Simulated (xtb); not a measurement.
**CdH2S2 (SMILES [SH][Cd][SH]): GFN2-xTB**

Aim: the vertical singlet–triplet gap of CdH2S2 at GFN2-xTB, from 2 runs. 

The calculation is run with xtb 6.7.1.

10 further runs of the same task are left out: 10 set aside as unsound or not needed.

## 1. The molecule

CdH2S2 has 5 atoms, charge 0, and is taken as a singlet. SMILES: `[SH][Cd][SH]`. The coordinates come from a PBE0-D4/def2-TZVP relaxation.

Bond lengths: S1–Cd2 2.335 Å, Cd2–S3 2.335 Å, S1–H4 1.344 Å, S3–H5 1.344 Å. Angles: S1–Cd2–S3 179.0°, Cd2–S1–H4 93.3°, Cd2–S3–H5 93.3°.

## 2. Energy and forces at GFN2-xTB

The input, struc.tmol:

```
$coord
     -1.689226182803     -3.386956133167     -2.423006836995  s
     -0.263994739610     -0.392685088697      0.488494203216  cd
      1.127788551177      2.558500200131      3.459521616352  s
     -2.531666089161     -1.624975494566     -4.047226441111  h
      3.451395794017      2.706654728301      2.443982796979  h
$end
```

Started as:

```
$ xtb struc.tmol --grad --json > xtb.out
```

Standard output:

```text
* xtb version 6.7.1
[...]
          :  # basis functions                  26          :
[...]
          :  # electrons                        16          :
[...]
          :  Hamiltonian                  GFN2-xTB          :
[...]
          :  net charge                          0          :
          :  unpaired electrons                  0          :
[...]
   *** convergence criteria satisfied after 12 iterations ***
[...]
         ::                     SUMMARY                     ::
         :::::::::::::::::::::::::::::::::::::::::::::::::::::
         :: total energy              -8.108199144523 Eh    ::
         :: gradient norm              0.020334258009 Eh/a0 ::
         :: HOMO-LUMO gap              3.715077071896 eV    ::
         ::.................................................::
         :: SCC energy                -8.134361398521 Eh    ::
         :: -> isotropic ES            0.056354605553 Eh    ::
         :: -> anisotropic ES          0.003288890429 Eh    ::
         :: -> anisotropic XC          0.004818887751 Eh    ::
         :: -> dispersion             -0.002805564084 Eh    ::
         :: repulsion energy           0.026162253998 Eh    ::
         :: add. restraining           0.000000000000 Eh    ::
         :: total charge              -0.000000000000 e     ::
         :::::::::::::::::::::::::::::::::::::::::::::::::::::
[...]
         8        2.0000           -0.3903774             -10.6227 (HOMO)
         9                         -0.2538508              -6.9076 (LUMO)
[...]
     #   Z          covCN         q      C6AA      α(0)
     1  16 s        1.770    -0.378   157.646    21.134
     2  48 cd       1.696     0.399   192.260    26.615
     3  16 s        1.770    -0.378   157.646    21.134
     4   1 h        0.922     0.178     1.217     1.725
     5   1 h        0.922     0.178     1.217     1.725
[...]
     #   Z sym  total        # sym  WBO       # sym  WBO       # sym  WBO
 ---------------------------------------------------------------------------
     1  16 s    2.102 --     4 h    0.925     2 cd   0.856     3 s    0.319
     2  48 cd   1.794 --     3 s    0.856     1 s    0.856
     3  16 s    2.102 --     5 h    0.925     2 cd   0.856     1 s    0.319
     4   1 h    0.968 --     1 s    0.925
     5   1 h    0.968 --     3 s    0.925
 ---------------------------------------------------------------------------
[...]
molecular dipole:
                 x           y           z       tot (Debye)
 q only:        0.271       0.349      -0.482
   full:        0.300       0.387      -0.534       1.841
molecular quadrupole (traceless):
[...]
          | TOTAL ENERGY               -8.108199144523 Eh   |
          | GRADIENT NORM               0.020334258009 Eh/α |
          | HOMO-LUMO GAP               3.715077071896 eV   |
           -------------------------------------------------
[...]
```

Standard error:

```text
normal termination of xtb
```

Run time: 0.044 s. Hardware: 1 thread of Intel Xeon Platinum 8488C (Sapphire Rapids), shared host.

## 3. The triplet

The input, xtb.inp:

```
$chrg 0
$spin 2
$end
```

The input, geom.xyz:

```xyz
5
CdH2S2
S     -0.89390000    -1.79230000    -1.28220000
Cd    -0.13970000    -0.20780000     0.25850000
S      0.59680000     1.35390000     1.83070000
H     -1.33970000    -0.85990000    -2.14170000
H      1.82640000     1.43230000     1.29330000
```

Started as:

```
$ xtb --grad --input xtb.inp -- geom.xyz > out.txt
```

Standard output, shortened:

```text
* xtb version 6.7.1
[...]
          :  # basis functions                  26          :
[...]
          :  # electrons                        16          :
[...]
          :  Hamiltonian                  GFN2-xTB          :
[...]
          :  net charge                          0          :
          :  unpaired electrons                  2          :
[...]
   *** convergence criteria satisfied after 16 iterations ***
[...]
         ::                     SUMMARY                     ::
         :::::::::::::::::::::::::::::::::::::::::::::::::::::
         :: total energy              -7.952019594961 Eh    ::
         :: gradient norm              0.117640850119 Eh/a0 ::
         :: HOMO-LUMO gap              1.442395075186 eV    ::
         ::.................................................::
         :: SCC energy                -7.978181848960 Eh    ::
         :: -> isotropic ES            0.032070263199 Eh    ::
         :: -> anisotropic ES          0.000823842888 Eh    ::
         :: -> anisotropic XC          0.000325362027 Eh    ::
         :: -> dispersion             -0.002800478820 Eh    ::
         :: repulsion energy           0.026162253999 Eh    ::
         :: add. restraining           0.000000000000 Eh    ::
         :: total charge              -0.000000000000 e     ::
         :::::::::::::::::::::::::::::::::::::::::::::::::::::
[...]
         9        1.0000           -0.2260518              -6.1512 (HOMO)
        10                         -0.1730448              -4.7088 (LUMO)
[...]
molecular dipole:
                 x           y           z       tot (Debye)
 q only:        0.267       0.345      -0.476
   full:        0.283       0.365      -0.505       1.739
molecular quadrupole (traceless):
[...]
          | TOTAL ENERGY               -7.952019594961 Eh   |
          | GRADIENT NORM               0.117640850119 Eh/α |
          | HOMO-LUMO GAP               1.442395075186 eV   |
           -------------------------------------------------
[...]
```

Standard error:

```text
normal termination of xtb
```

Wall time 0.044 s (1 thread of Intel Xeon Platinum 8488C (Sapphire Rapids), shared host).

## 4. Results

Level: GFN2-xTB.

| quantity | value |
| --- | --- |
| singlet: total energy | -8.10820 Eh |
| singlet: dipole moment | 1.84 D |
| singlet: HOMO energy | -10.62 eV |
| singlet: LUMO energy | -6.91 eV |
| singlet: HOMO–LUMO gap | 3.72 eV |
| singlet: dispersion energy | -7.37 kJ/mol |
| singlet: largest force on an atom | 0.688 eV/Å |
| singlet: mean polarisability (D4 model) | 72.3 bohr³ |
| triplet: total energy | -7.95202 Eh |
| triplet: dipole moment | 1.74 D |
| triplet: HOMO energy (partly filled) | -6.15 eV |
| triplet: LUMO energy | -4.71 eV |
| triplet: dispersion energy | -7.35 kJ/mol |
| triplet: largest force on an atom | 4.257 eV/Å |
| triplet: mean polarisability (D4 model) | 72.2 bohr³ |
| vertical energy of the triplet above the singlet | 4.250 eV |

What this shows: The method runs without spin polarisation, so open shells lack the exchange term that lowers high spin: such gaps come out too high and can have the wrong sign. The largest force (singlet) is 0.69 eV/Å: the shape isn't a stationary point for this species at this level. At this shape the triplet lies 4.25 eV (410 kJ/mol) above the singlet. Mulliken charges (triplet) run from -0.34 on S1 to +0.32 on Cd2.
